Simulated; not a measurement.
# KHfO3: the cost of one run

Program: an electronic-structure code. Level of theory: DFT PBE, scalar-relativistic, plane waves, PAW. These are calculated values, not measurements.

1 further run of the same task is left out (it didn't finish).

## (1) The structure to begin with

Symmetry: Pmmm, No. 47, orthorhombic system. Conventional cell: a = 3.688 Å, b = 4.435 Å, c = 4.853 Å, α = 90.00°, β = 90.00°, γ = 90.00°. K (site symmetry mmm) is surrounded by 2 O at 1.70 Å. Hf (site symmetry mmm) is surrounded by 2 O at 2.22 Å. O (site symmetry m2m) has 1 O at 1.04 Å as nearest neighbours. O (site symmetry mmm) is surrounded by 2 Hf at 2.22 Å.

Coordinates:

```
CELL_PARAMETERS angstrom
3.68802 0.00000 0.00000
0.00000 4.43473 0.00000
0.00000 0.00000 4.85322
ATOMIC_POSITIONS crystal
K 0.00000 0.50000 0.00000
Hf 0.50000 0.50000 0.50000
O 0.00000 0.11669 0.00000
O 0.00000 0.88331 0.00000
O 0.50000 0.00000 0.50000
```

The cell is invented: random cell by space group and Wyckoff sites (Pmmm, No. 47). Lengths come from tabulated atomic sizes and are only a guess.

## (2) A first look at the guess

The input, input.yaml:

```yaml
crystal:
  lattice:
    - [3.68801619, 0.0, 0.0]
    - [0.0, 4.43472521, 0.0]
    - [0.0, 0.0, 4.85322464]
  atoms:
    - { symbol: K, position: [0.0, 0.5, 0.0] }
    - { symbol: Hf, position: [0.5, 0.5, 0.5] }
    - { symbol: O, position: [0.0, 0.11669287, 0.0] }
    - { symbol: O, position: [0.0, 0.88330713, 0.0] }
    - { symbol: O, position: [0.5, 0.0, 0.5] }
basis:
  ecutwfc: 420
kpoints:
  mp_grid: { grid: [6, 4, 4] }
hamiltonian:
  xc: pbe
scf:
  occupations: { method: gaussian, width: 0.1 }
  lower_state_search: "off"
output:
  forces: true
  stress: true
  eigenvalues: true
```

The run is started by

```bash
dft run input.yaml --threads 1 --pin off --max-ram 2560MiB --backend cpu --events-out ev --progress --plain --runs-dir out
```

**Question.** How long does this run take on 1 thread of AMD EPYC (Zen 3), shared host, and how much memory does it need?

About 11 s, with a peak of 0.41 GiB.
